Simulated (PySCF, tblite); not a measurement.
**C₃H₁₃NOSi₂: a rotation path, then NMR shifts on frames**

Aim: move C₃H₁₃NOSi₂ (`C[Si](C)(C)O[SiH2]N`) away from its starting geometry and see how NMR shifts follow the geometry.

The runs use tblite 0.8.0 and PySCF 2.14.0, with density-fitted response routines of our own; the level of theory stands in each step. All values are computed, except where a source is named. Atoms count from 0, in the outputs and in this text.

## (1) The starting structure

20 atoms, charge 0, multiplicity 1; geometry from: GFN2-xTB.

Bonds of the start (Å): C0–Si1 1.90, Si1–C2 1.90, Si1–C3 1.90, Si1–O4 1.63, O4–Si5 1.62, Si5–N6 1.72, C0–H7 1.09, C0–H8 1.09, C0–H9 1.09, C2–H10 1.09, C2–H11 1.09, C2–H12 1.09, C3–H13 1.09, C3–H14 1.09, C3–H15 1.09, Si5–H16 1.46, Si5–H17 1.47, N6–H18 1.01, N6–H19 1.01.

## (2) A band between two rotamers with GFN2-xTB

The job: settings as JSON, then the geometry in Å.

```
{"job": {"kind": "neb", "xc": "GFN2-xTB", "basis": "xTB", "atoms": [3, 1, 4, 5], "turn": 120}, "charge": 0, "multiplicity": 1}
C     -1.283701    -0.310847     1.963780
Si    -0.773956    -0.143276     0.136582
C     -0.914570     1.663659    -0.446029
C     -1.816576    -1.277377    -0.982221
O      0.776265    -0.642744     0.051743
Si     2.290035    -0.643301    -0.522729
N      2.945487     0.922289    -0.230364
H     -1.128427    -1.323039     2.324272
H     -0.708079     0.354527     2.600540
H     -2.333150    -0.069882     2.099972
H     -0.298068     2.321156     0.159448
H     -0.581459     1.765891    -1.474434
H     -1.936724     2.025444    -0.390736
H     -2.869159    -1.016169    -0.940174
H     -1.723541    -2.317989    -0.687406
H     -1.499664    -1.203310    -2.018167
H      2.295260    -0.812433    -1.974020
H      2.902653    -1.763249     0.198866
H      3.883665     1.123388    -0.532802
H      2.768562     1.357942     0.660842
```

With the program's defaults for keys left out, this is: GFN2-xTB climbing-image nudged elastic band, gas phase.

Started as:

```bash
$ OMP_NUM_THREADS=1 python probes_run.py task.json out
```

The driver reads the jobs from task.json and runs them one after another.

Output:

```text
image   E - E0 / eV
  0      -0.0000
  1       0.0010
  2      -0.0006
  3      -0.0023
  4      -0.0034
  5      -0.0023
  6       0.0015
  7       0.0052
  8       0.0006
```

Hardware: 1 thread of Arm Neoverse V2, shared host.

The final band, with the dihedral C3–Si1–O4–Si5:

| image | dihedral (°) | energy (eV) | energy (kcal/mol) |
| --- | --- | --- | --- |
| 0 | 93 | 0.000 | 0.0 |
| 1 | 112 | 0.001 | 0.0 |
| 2 | 129 | -0.001 | 0.0 |
| 3 | 146 | -0.002 | -0.1 |
| 4 | 162 | -0.003 | -0.1 |
| 5 | 177 | -0.002 | -0.1 |
| 6 | 191 | 0.002 | 0.0 |
| 7 | 205 | 0.005 | 0.1 |
| 8 | 217 | 0.001 | 0.0 |

## (3) NMR shieldings: image 0, PBE0/pcSseg-1

The job: settings as JSON, then the geometry in Å.

```
{"job": {"kind": "nmr", "xc": "PBE0", "basis": "pcSseg-1", "pop": false}, "charge": 0, "multiplicity": 1}
C     -1.283700    -0.310800     1.963800
Si    -0.774000    -0.143300     0.136600
C     -0.914600     1.663700    -0.446000
C     -1.816600    -1.277400    -0.982200
O      0.776300    -0.642700     0.051700
Si     2.290000    -0.643300    -0.522700
N      2.945500     0.922300    -0.230400
H     -1.128400    -1.323000     2.324300
H     -0.708100     0.354500     2.600500
H     -2.333200    -0.069900     2.100000
H     -0.298100     2.321200     0.159400
H     -0.581500     1.765900    -1.474400
H     -1.936700     2.025400    -0.390700
H     -2.869200    -1.016200    -0.940200
H     -1.723500    -2.318000    -0.687400
H     -1.499700    -1.203300    -2.018200
H      2.295300    -0.812400    -1.974000
H      2.902700    -1.763200     0.198900
H      3.883700     1.123400    -0.532800
H      2.768600     1.357900     0.660800
```

Level: GIAO PBE0/pcSseg-1 NMR shielding, non-relativistic, gas phase.

Output:

```text
coarse grid: 16720 points
cycle   1  E = -830.4377942628  dE =  4.662e-01  |g| = 9.464e-01  |ddm| = 3.898e+00
cycle   2  E = -830.2598918374  dE =  1.779e-01  |g| = 1.347e+00  |ddm| = 1.820e+00
cycle   3  E = -830.6108053578  dE = -3.509e-01  |g| = 1.711e-01  |ddm| = 1.251e+00
cycle   4  E = -830.6164723109  dE = -5.667e-03  |g| = 3.843e-02  |ddm| = 1.454e-01
cycle   5  E = -830.6167677685  dE = -2.955e-04  |g| = 1.316e-02  |ddm| = 3.949e-02
cycle   6  E = -830.6168029288  dE = -3.516e-05  |g| = 2.828e-03  |ddm| = 1.279e-02
cycle   7  E = -830.6168045520  dE = -1.623e-06  |g| = 4.631e-04  |ddm| = 2.462e-03
final grid: 149512 points
cycle   8  E = -830.6633549529  dE = -2.375e-05  |g| = 1.134e-02  |ddm| = 2.086e-02
cycle   9  E = -830.6633309167  dE =  2.404e-05  |g| = 1.591e-02  |ddm| = 1.912e-02
cycle  10  E = -830.6633819076  dE = -5.099e-05  |g| = 1.694e-03  |ddm| = 1.158e-02
cycle  11  E = -830.6633824801  dE = -5.726e-07  |g| = 1.626e-04  |ddm| = 1.357e-03
cycle  12  E = -830.6633824841  dE = -3.946e-09  |g| = 6.953e-05  |ddm| = 1.817e-04
cycle  13  E = -830.6633824849  dE = -8.181e-10  |g| = 2.567e-05  |ddm| = 6.897e-05
converged SCF energy = -830.6633824849

GIAO shielding tensors (ppm)
atom      isotropic    diamagn.    paramagn.     s11        s22        s33       span
  0 C      184.096     256.075     -71.979    175.287    183.227    193.773     18.486
  1 Si     340.980     881.660    -540.680    328.760    334.523    359.657     30.897
  2 C      183.942     257.507     -73.565    175.598    184.021    192.207     16.609
  3 C      184.742     255.880     -71.139    175.783    184.419    194.022     18.239
  4 O      273.044     402.315    -129.271    241.298    256.689    321.146     79.849
  5 Si     386.089     881.324    -495.235    368.098    375.701    414.469     46.370
  6 N      245.930     317.896     -71.967    202.120    254.072    281.598     79.478
  7 H       31.401      31.753      -0.352     27.507     28.851     37.845     10.338
  8 H       31.547      32.872      -1.325     27.493     29.466     37.682     10.190
  9 H       31.941      30.885       1.055     27.858     29.170     38.795     10.937
 10 H       31.439      33.897      -2.459     27.691     29.323     37.302      9.611
 11 H       31.333      33.527      -2.194     27.841     28.883     37.275      9.434
 12 H       31.829      31.656       0.173     27.724     28.971     38.791     11.066
 13 H       31.905      30.778       1.128     27.862     29.082     38.772     10.910
 14 H       31.468      31.545      -0.076     27.493     28.932     37.979     10.486
 15 H       31.437      32.513      -1.076     27.369     29.301     37.642     10.273
 16 H       26.631      30.574      -3.943     23.213     24.845     31.836      8.623
 17 H       26.345      29.815      -3.470     22.291     24.787     31.956      9.665
 18 H       31.684      28.751       2.933     24.639     26.340     44.072     19.432
 19 H       31.306      33.439      -2.134     24.212     29.274     40.430     16.218
```

Wall time 30 s (1 thread of Arm Neoverse V2, shared host); peak memory 0.89 GiB.

The references, computed at this level on geometries of the same kind, shield at (ppm): 1H TMS 31.72, 13C TMS 186.9, 29Si TMS 349.2, 15N NH3 267.7, 17O H2O 336.1. Their shielding less the atom's gives the shift. The references are single molecules in the gas phase, so shifts against H2O, NH3, PH3, H3PO4 or CFCl3 are not on the usual liquid scales and can be off by tens of ppm. Each atom is listed at this fixed geometry, with no averaging over motion; a spectrum would average atoms that exchange fast.

| atoms | environment | σ (ppm) | δ (ppm) |
| --- | --- | --- | --- |
| C2 | methyl carbon bonded to Si | 183.9 | 3.0 |
| C0 | methyl carbon bonded to Si | 184.1 | 2.8 |
| C3 | methyl carbon bonded to Si | 184.7 | 2.2 |
| H17 | hydrogen on a silicon bonded to N, O | 26.34 | 5.37 |
| H16 | hydrogen on a silicon bonded to N, O | 26.63 | 5.09 |
| H19 | hydrogen on a nitrogen bonded to Si | 31.31 | 0.41 |
| H11 | hydrogen on a methyl carbon bonded to Si | 31.33 | 0.38 |
| H7 | hydrogen on a methyl carbon bonded to Si | 31.40 | 0.32 |
| H15 | hydrogen on a methyl carbon bonded to Si | 31.44 | 0.28 |
| H10 | hydrogen on a methyl carbon bonded to Si | 31.44 | 0.28 |
| H14 | hydrogen on a methyl carbon bonded to Si | 31.47 | 0.25 |
| H8 | hydrogen on a methyl carbon bonded to Si | 31.55 | 0.17 |
| H18 | hydrogen on a nitrogen bonded to Si | 31.68 | 0.03 |
| H12 | hydrogen on a methyl carbon bonded to Si | 31.83 | -0.11 |
| H13 | hydrogen on a methyl carbon bonded to Si | 31.91 | -0.19 |
| H9 | hydrogen on a methyl carbon bonded to Si | 31.94 | -0.22 |
| Si1 | silicon bonded to 3 C, O | 341.0 | 8.2 |
| Si5 | silicon bonded to N, O, 2 H | 386.1 | -36.9 |
| O4 | oxygen bonded to 2 Si | 273.0 | 63.0 |
| N6 | nitrogen bonded to Si, 2 H | 245.9 | 21.8 |

## (4) Nuclear shieldings: image 3, PBE0/pcSseg-1

The job: settings as JSON, then the geometry in Å.

```
{"job": {"kind": "nmr", "xc": "PBE0", "basis": "pcSseg-1", "pop": false}, "charge": 0, "multiplicity": 1}
C     -0.978400    -0.072400     1.867800
Si    -0.799600    -0.131400    -0.027700
C     -1.091300     1.586000    -0.795900
C     -1.962000    -1.425400    -0.805600
O      0.724800    -0.614300    -0.349700
Si     2.293500    -0.395500    -0.685600
N      2.974400     0.620700     0.529400
H     -0.718400    -1.026900     2.314600
H     -0.320600     0.677500     2.296600
H     -1.992300     0.164500     2.172300
H     -0.403200     2.317800    -0.383300
H     -0.929800     1.558900    -1.869400
H     -2.100900     1.947700    -0.628300
H     -3.003400    -1.172800    -0.628100
H     -1.787000    -2.415900    -0.395200
H     -1.820300    -1.481900    -1.881200
H      2.420100     0.326000    -1.948800
H      2.812200    -1.765900    -0.738900
H      3.948500     0.864700     0.462200
H      2.728600     0.449200     1.491800
```

Level: GIAO PBE0/pcSseg-1 NMR shielding, non-relativistic, gas phase.

Output:

```text
coarse grid: 16720 points
cycle   1  E = -830.4386478822  dE =  4.621e-01  |g| = 9.453e-01  |ddm| = 3.899e+00
cycle   2  E = -830.2621187195  dE =  1.765e-01  |g| = 1.344e+00  |ddm| = 1.788e+00
cycle   3  E = -830.6110935132  dE = -3.490e-01  |g| = 1.709e-01  |ddm| = 1.227e+00
cycle   4  E = -830.6167335731  dE = -5.640e-03  |g| = 3.845e-02  |ddm| = 1.446e-01
cycle   5  E = -830.6170289088  dE = -2.953e-04  |g| = 1.312e-02  |ddm| = 3.869e-02
cycle   6  E = -830.6170638751  dE = -3.497e-05  |g| = 2.813e-03  |ddm| = 1.234e-02
cycle   7  E = -830.6170654850  dE = -1.610e-06  |g| = 4.606e-04  |ddm| = 2.435e-03
final grid: 149512 points
cycle   8  E = -830.6635934199  dE = -2.446e-05  |g| = 1.174e-02  |ddm| = 2.163e-02
cycle   9  E = -830.6635663406  dE =  2.708e-05  |g| = 1.671e-02  |ddm| = 1.948e-02
cycle  10  E = -830.6636216925  dE = -5.535e-05  |g| = 1.693e-03  |ddm| = 1.196e-02
cycle  11  E = -830.6636222734  dE = -5.809e-07  |g| = 1.576e-04  |ddm| = 1.361e-03
cycle  12  E = -830.6636222773  dE = -3.962e-09  |g| = 6.869e-05  |ddm| = 1.808e-04
cycle  13  E = -830.6636222781  dE = -8.135e-10  |g| = 2.438e-05  |ddm| = 6.566e-05
converged SCF energy = -830.6636222781

GIAO shielding tensors (ppm)
atom      isotropic    diamagn.    paramagn.     s11        s22        s33       span
  0 C      183.890     257.108     -73.218    174.533    183.296    193.841     19.307
  1 Si     340.500     881.667    -541.167    329.649    333.693    358.158     28.509
  2 C      185.583     257.247     -71.664    178.616    184.090    194.043     15.427
  3 C      184.110     255.403     -71.293    175.040    183.536    193.754     18.714
  4 O      272.665     402.385    -129.720    240.359    257.285    320.351     79.992
  5 Si     385.601     881.308    -495.707    367.823    376.554    412.427     44.604
  6 N      246.035     318.174     -72.139    202.959    253.010    282.137     79.177
  7 H       31.485      32.736      -1.251     27.961     28.815     37.678      9.717
  8 H       31.561      34.004      -2.442     27.623     29.724     37.338      9.715
  9 H       31.856      31.347       0.509     27.710     28.941     38.916     11.206
 10 H       31.330      33.696      -2.366     27.112     29.482     37.395     10.284
 11 H       31.407      32.734      -1.327     27.720     28.826     37.676      9.956
 12 H       31.817      31.384       0.433     27.778     28.865     38.809     11.031
 13 H       31.915      30.490       1.425     27.887     29.137     38.722     10.835
 14 H       31.381      31.492      -0.111     27.316     28.982     37.846     10.530
 15 H       31.439      31.629      -0.190     27.413     29.126     37.779     10.366
 16 H       26.650      30.561      -3.912     23.193     24.913     31.843      8.650
 17 H       26.324      29.813      -3.489     22.258     24.789     31.925      9.667
 18 H       31.711      28.805       2.907     24.740     26.312     44.081     19.341
 19 H       31.259      33.539      -2.280     23.929     29.417     40.429     16.500
```

It took 30 s on 1 thread of Arm Neoverse V2, shared host; peak memory 0.91 GiB.

In short: δ C0 3.0, C3 2.8, C2 1.3, Si1 8.7, H17 5.39, H16 5.07 ppm.

(Part 1 of 2 ends here.)
